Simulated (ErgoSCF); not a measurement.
# C6H12N2 (triethylenediamine): PBE0/DunningDZ, part 2 of 2

ErgoSCF 3.8. Earlier steps stand in the parts before.

## 3. The distorted shape

The input, job.ego:

```
set_nthreads(1)
molecule_inline
C  1.36861903 2.90244169 -1.08759597
C  2.93004303 0.44296314 -1.34571366
N  1.48136009 -1.68571885 -0.36105296
C  -0.86764507 -1.92074409 -1.78224039
C  -2.42973048 0.53933917 -1.51900154
N  -1.07012923 2.33843403 0.06513697
C  -0.66253420 1.22731287 2.55507791
C  0.89478910 -1.23449005 2.29299179
H  2.32693694 4.28643931 0.10631410
H  1.01352059 3.76984488 -2.92639397
H  3.38661976 0.03871293 -3.31739720
H  4.69508503 0.55152791 -0.28193013
H  -0.38088942 -2.30093809 -3.75150509
H  -2.09958021 -3.87783139 -0.89563570
H  -4.26308608 0.18108490 -0.64128045
H  -2.75408307 1.42966474 -3.35258390
H  0.31492664 2.62438739 3.71727837
H  -2.51197136 0.86815152 3.39736663
H  -0.15036173 -2.86953778 2.99682029
H  2.67852049 -1.11475700 3.32429093
EOF
scf.max_number_of_iterations = 100
charge = 0
tmpdir = "."
basis = "DunningDZ"
scf.output_mulliken_pop = 1
XC.type = "GC2"
run "PBE0"
```

Run with:

```sh
ergo job.ego
```

Output:

```text
INMA ERGO version 3.8
INMA reading input from file job.ego
INMA C (charge=6.0) 1.368619 2.902442 -1.087596
INMA C (charge=6.0) 2.930043 0.442963 -1.345714
INMA N (charge=7.0) 1.481360 -1.685719 -0.361053
INMA C (charge=6.0) -0.867645 -1.920744 -1.782240
INMA C (charge=6.0) -2.429730 0.539339 -1.519002
INMA N (charge=7.0) -1.070129 2.338434 0.065137
INMA C (charge=6.0) -0.662534 1.227313 2.555078
INMA C (charge=6.0) 0.894789 -1.234490 2.292992
INMA H (charge=1.0) 2.326937 4.286439 0.106314
INMA H (charge=1.0) 1.013521 3.769845 -2.926394
INMA H (charge=1.0) 3.386620 0.038713 -3.317397
INMA H (charge=1.0) 4.695085 0.551528 -0.281930
INMA H (charge=1.0) -0.380889 -2.300938 -3.751505
INMA H (charge=1.0) -2.099580 -3.877831 -0.895636
INMA H (charge=1.0) -4.263086 0.181085 -0.641280
INMA H (charge=1.0) -2.754083 1.429665 -3.352584
INMA H (charge=1.0) 0.314927 2.624387 3.717278
INMA H (charge=1.0) -2.511971 0.868152 3.397367
INMA H (charge=1.0) -0.150362 -2.869538 2.996820
INMA H (charge=1.0) 2.678520 -1.114757 3.324291
INMA  max_number_of_iterations := 100
INMA  charge := 0
INMA  basis := DunningDZ
INMA Basis really set to DunningDZ
INMA  output_mulliken_pop := 1
INMA  type := GC2
INMA running PBE0
INDF      This is a DFT calculation of type: PBE0
INDF Weighted mixed functional:
INDF               HF exchange:    0.25000
INDF                      Pbex:    0.75000
INDF                      PBEC:    1.00000
INMA Running PBE0
INSC SCF_general constructor, number of basis functions: 104
INSC Min internuclear distance:      2.06348 a.u.  =      1.09195 Angstrom
INSC Max internuclear distance:      9.34095 a.u.  =      4.94302 Angstrom
INSC Euclidean norm of overlap matrix =          7.47843845740  (acc 1.49e-08)
INSC Euclidean norm of invCholFactor after truncation =         44.95203325082
INSC Beginning of SCF cycle 1
INDF Grid for charge 6: 42 radial points, 7680 total, r=21.435897
INDF Grid for charge 7: 42 radial points, 7752 total, r=21.435897
INDF Grid for charge 1: 37 radial points, 3746 total, r=20.545239
INDF Generating GC2 grid Radint = 5e-09 AngInt: [ 6 29 ]
INDF Grid pruned from 106536 to 88183 grid points.
INDF Electrons:  62.0017901   3e-05: xc energy -27.757156 (serial)
INSC nuclearEnergy, energy_2el, energy = 426.768451, 470.790341, -241.961700
INSC Energy   1 =       -241.96170017258
INSC maxabs FDS-SDF is      7.6
INDE PURIFICATION CONVERGED after 66 iterations
INDE E(LUMO) - E(HOMO) >=          0.00042584681 =          0.01158788213 eV
INDE E(LUMO) - E(HOMO) <=          0.00051283059 =          0.01395483135 eV
INSC Beginning of SCF cycle 2
INDF Electrons:  62.0000485   8e-07: xc energy -43.396064 (serial)
INSC nuclearEnergy, energy_2el, energy = 426.768451, 621.256629, -329.335777
INSC Energy   2 =       -329.33577707306
INSC maxabs FDS-SDF is    0.932
INSC using DIIS to get combined Fock matrix, number of iters used for DIIS:  2
INDE PURIFICATION CONVERGED after 48 iterations
INDE E(LUMO) - E(HOMO) >=          0.01565328801 =          0.42594766813 eV
INDE E(LUMO) - E(HOMO) <=          0.01924189757 =          0.52359870943 eV
INSC Beginning of SCF cycle 3
INDF Electrons:  62.0011205   2e-05: xc energy -34.519726 (serial)
INSC nuclearEnergy, energy_2el, energy = 426.768451, 417.306041, -293.963981
INSC Energy   3 =       -293.96398080980  ( diff     35.371796263261672 )
INSC maxabs FDS-SDF is     1.08
INSC restarting DIIS because energy did not improve.
INSC mixing best Fock matrix so far with next one, stepLength =   0.400000
INDE PURIFICATION CONVERGED after 37 iterations
INDE E(LUMO) - E(HOMO) >=          0.18008613750 =          4.90039346856 eV
INDE E(LUMO) - E(HOMO) <=          0.23095147087 =          6.28450970785 eV
INSC Beginning of SCF cycle 4
INDF Electrons:  62.0001395   2e-06: xc energy -39.753062 (serial)
INSC nuclearEnergy, energy_2el, energy = 426.768451, 559.285480, -343.478299
INSC Energy   4 =       -343.47829858039  ( diff    -14.142521507321703 )
INSC maxabs FDS-SDF is    0.414
INSC mixing best Fock matrix so far with next one, stepLength =   0.400000
INSC increased steplength by factor 1.1, stepLength =   0.440000
INDE PURIFICATION CONVERGED after 35 iterations
INDE E(LUMO) - E(HOMO) >=          0.23614042540 =          6.42570835448 eV
INDE E(LUMO) - E(HOMO) <=          0.30985586506 =          8.43160766505 eV
INSC Beginning of SCF cycle 5
INDF Electrons:  62.0001981   3e-06: xc energy -38.781494 (serial)
INSC nuclearEnergy, energy_2el, energy = 426.768451, 542.622948, -344.772431
INSC Energy   5 =       -344.77243082790  ( diff     -1.294132247514199 )
INSC maxabs FDS-SDF is    0.245
INSC mixing best Fock matrix so far with next one, stepLength =   0.440000
INSC increased steplength by factor 1.1, stepLength =   0.484000
INDE PURIFICATION CONVERGED after 36 iterations
INDE E(LUMO) - E(HOMO) >=          0.24213560524 =          6.58884550948 eV
INDE E(LUMO) - E(HOMO) <=          0.33854065677 =          9.21216061547 eV
INSC Beginning of SCF cycle 6
INDF Electrons:  62.0002272   4e-06: xc energy -38.531675 (serial)
INSC nuclearEnergy, energy_2el, energy = 426.768451, 540.000026, -344.824726
INSC Energy   6 =       -344.82472584551  ( diff     -0.052295017609367 )
INSC maxabs FDS-SDF is    0.128
INSC mixing best Fock matrix so far with next one, stepLength =   0.484000
INSC increased steplength by factor 1.1, stepLength =   0.532400
INDE PURIFICATION CONVERGED after 36 iterations
INDE E(LUMO) - E(HOMO) >=          0.25414040518 =          6.91551275925 eV
INDE E(LUMO) - E(HOMO) <=          0.33857787613 =          9.21317340565 eV
INSC Beginning of SCF cycle 7
INDF Electrons:  62.0002394   4e-06: xc energy -38.458441 (serial)
INSC nuclearEnergy, energy_2el, energy = 426.768451, 539.942291, -344.835203
INSC Energy   7 =       -344.83520343073  ( diff     -0.010477585219633 )
INSC maxabs FDS-SDF is   0.0625
INSC mixing best Fock matrix so far with next one, stepLength =   0.532400
INSC increased steplength by factor 1.1, stepLength =   0.585640
INDE PURIFICATION CONVERGED after 35 iterations
INDE E(LUMO) - E(HOMO) >=          0.25984579679 =          7.07076437464 eV
INDE E(LUMO) - E(HOMO) <=          0.31995811990 =          8.70650402462 eV
INSC Beginning of SCF cycle 8
INDF Electrons:  62.0002451   4e-06: xc energy -38.418649 (serial)
INSC nuclearEnergy, energy_2el, energy = 426.768451, 539.865371, -344.837523
INSC Energy   8 =       -344.83752265295  ( diff     -0.002319222219398 )
INSC maxabs FDS-SDF is   0.0272
INSC using DIIS to get combined Fock matrix, number of iters used for DIIS:  1
INDE PURIFICATION CONVERGED after 35 iterations
INDE E(LUMO) - E(HOMO) >=          0.26551891912 =          7.22513789832 eV
INDE E(LUMO) - E(HOMO) <=          0.36833038261 =         10.02278035536 eV
INSC Beginning of SCF cycle 9
INDF Electrons:  62.0002484   4e-06: xc energy -38.390005 (serial)
INSC nuclearEnergy, energy_2el, energy = 426.768451, 539.845029, -344.838020
INSC Energy   9 =       -344.83802016777  ( diff     -0.000497514818221 )
INSC maxabs FDS-SDF is  0.00152
INSC using DIIS to get combined Fock matrix, number of iters used for DIIS:  2
INDE PURIFICATION CONVERGED after 35 iterations
INDE E(LUMO) - E(HOMO) >=          0.26536847576 =          7.22104412590 eV
INDE E(LUMO) - E(HOMO) <=          0.36824034164 =         10.02033021561 eV
INSC Beginning of SCF cycle 10
INDF Electrons:  62.0002475   4e-06: xc energy -38.391641 (serial)
INSC nuclearEnergy, energy_2el, energy = 426.768451, 539.830494, -344.838027
INSC Energy  10 =       -344.83802673478  ( diff     -0.000006567016385 )
INSC maxabs FDS-SDF is 0.000555
INSC using DIIS to get combined Fock matrix, number of iters used for DIIS:  3
INDE PURIFICATION CONVERGED after 35 iterations
INDE E(LUMO) - E(HOMO) >=          0.26565238979 =          7.22876982041 eV
INDE E(LUMO) - E(HOMO) <=          0.36851734643 =         10.02786789989 eV
INSC Beginning of SCF cycle 11
INDF Electrons:  62.0002475   4e-06: xc energy -38.392523 (serial)
INSC nuclearEnergy, energy_2el, energy = 426.768451, 539.849011, -344.838028
INSC Energy  11 =       -344.83802757004  ( diff     -0.000000835257083 )
INSC maxabs FDS-SDF is 0.000415
INSC using DIIS to get combined Fock matrix, number of iters used for DIIS:  4
INDE PURIFICATION CONVERGED after 35 iterations
INDE E(LUMO) - E(HOMO) >=          0.26552328126 =          7.22525659816 eV
INDE E(LUMO) - E(HOMO) <=          0.36840116164 =         10.02470635066 eV
INSC Beginning of SCF cycle 12
INDF Electrons:  62.0002475   4e-06: xc energy -38.392051 (serial)
INSC nuclearEnergy, energy_2el, energy = 426.768451, 539.841052, -344.838028
INSC Energy  12 =       -344.83802825016  ( diff     -0.000000680116955 )
INSC maxabs FDS-SDF is 8.74e-06
INSC using DIIS to get combined Fock matrix, number of iters used for DIIS:  5
INDE PURIFICATION CONVERGED after 35 iterations
INDE E(LUMO) - E(HOMO) >=          0.26552636019 =          7.22534038028 eV
INDE E(LUMO) - E(HOMO) <=          0.36840223438 =         10.02473554148 eV
INSC Beginning of SCF cycle 13
INDF Electrons:  62.0002475   4e-06: xc energy -38.392066 (serial)
INSC nuclearEnergy, energy_2el, energy = 426.768451, 539.841196, -344.838028
INSC Energy  13 =       -344.83802825213  ( diff     -0.000000001973035 )
INSC maxabs FDS-SDF is 5.64e-06
INSC using DIIS to get combined Fock matrix, number of iters used for DIIS:  6
INDE PURIFICATION CONVERGED after 35 iterations
INDE E(LUMO) - E(HOMO) >=          0.26552620522 =          7.22533616330 eV
INDE E(LUMO) - E(HOMO) <=          0.36840276092 =         10.02474986936 eV
INSC Beginning of SCF cycle 14
INDF Electrons:  62.0002475   4e-06: xc energy -38.392063 (serial)
INSC nuclearEnergy, energy_2el, energy = 426.768451, 539.841111, -344.838028
INSC Energy  14 =       -344.83802825231  ( diff     -0.000000000184741 )
INSC maxabs FDS-SDF is 3.78e-06
INSC using DIIS to get combined Fock matrix, number of iters used for DIIS:  7
INDE PURIFICATION CONVERGED after 35 iterations
INDE E(LUMO) - E(HOMO) >=          0.26552590758 =          7.22532806392 eV
INDE E(LUMO) - E(HOMO) <=          0.36840230477 =         10.02473745696 eV
INSC Beginning of SCF cycle 15
INDF Electrons:  62.0002475   4e-06: xc energy -38.392061 (serial)
INSC nuclearEnergy, energy_2el, energy = 426.768451, 539.841087, -344.838028
INSC Energy  15 =       -344.83802825235  ( diff     -0.000000000037971 )
INSC maxabs FDS-SDF is 6.08e-07
INSC using DIIS to get combined Fock matrix, number of iters used for DIIS:  8
INDE PURIFICATION CONVERGED after 35 iterations
INDE E(LUMO) - E(HOMO) >=          0.26552589334 =          7.22532767659 eV
INDE E(LUMO) - E(HOMO) <=          0.36840228937 =         10.02473703786 eV
INSC Beginning of SCF cycle 16
INDF Electrons:  62.0002475   4e-06: xc energy -38.392062 (serial)
INSC nuclearEnergy, energy_2el, energy = 426.768451, 539.841099, -344.838028
INSC Energy  16 =       -344.83802825235  ( diff     -0.000000000001364 )
INSC maxabs FDS-SDF is 1.62e-07
RESC CONVERGED after  16 iterations.
RESC FINAL ENERGY:       -344.83802825235
TISC Main SCF loop took    118.23 usr cpu s       0.39 sys cpu s     118.62 wall s
INSC SCF: dipole_moment_x [atomic units] =       0.05678154
INSC SCF: dipole_moment_y [atomic units] =       0.09467724
INSC SCF: dipole_moment_z [atomic units] =      -0.00565354
INSC Sum of Mulliken charges (electrons):      62.0000000
INSC Mulliken charge of atom 0 =      -0.4435019
INSC Mulliken charge of atom 1 =      -0.4512777
INSC Mulliken charge of atom 2 =      -0.0730007
INSC Mulliken charge of atom 3 =      -0.3949332
INSC Mulliken charge of atom 4 =      -0.4457262
INSC Mulliken charge of atom 5 =      -0.0822679
INSC Mulliken charge of atom 6 =      -0.4428943
INSC Mulliken charge of atom 7 =      -0.4445340
INSC Mulliken charge of atom 8 =       0.2390031
INSC Mulliken charge of atom 9 =       0.2360268
INSC Mulliken charge of atom 10 =       0.2423559
INSC Mulliken charge of atom 11 =       0.2349744
INSC Mulliken charge of atom 12 =       0.2298748
INSC Mulliken charge of atom 13 =       0.1712502
INSC Mulliken charge of atom 14 =       0.2394733
INSC Mulliken charge of atom 15 =       0.2400368
INSC Mulliken charge of atom 16 =       0.2349877
INSC Mulliken charge of atom 17 =       0.2377091
INSC Mulliken charge of atom 18 =       0.2388475
INSC Mulliken charge of atom 19 =       0.2335964
INSC Sum of Mulliken atomic charges:       0.0000000
```

Run time: 2 min. Hardware: 1 thread of Arm Neoverse V1, shared host; peak memory 0.26 GiB.

## 4. What came out

The summary covers parts 1 to 2.

At PBE0/DunningDZ:

```
                                                          quantity          value
                                         first shape: total energy  -344.85696 Eh
                                        first shape: dipole moment         0.00 D
                                     distorted shape: total energy  -344.83803 Eh
                                    distorted shape: dipole moment         0.28 D
energy change with the C4–H14 bond stretched from 1.092 to 1.311 Å       0.515 eV
```

**Reading.** With the C4–H14 bond stretched from 1.092 to 1.311 Å the energy rises by 0.52 eV (49.7 kJ/mol). The first shape isn't relaxed at this level, so the change isn't measured from a minimum. Mulliken charges (distorted shape) run from -0.45 on C2 to +0.24 on H11.
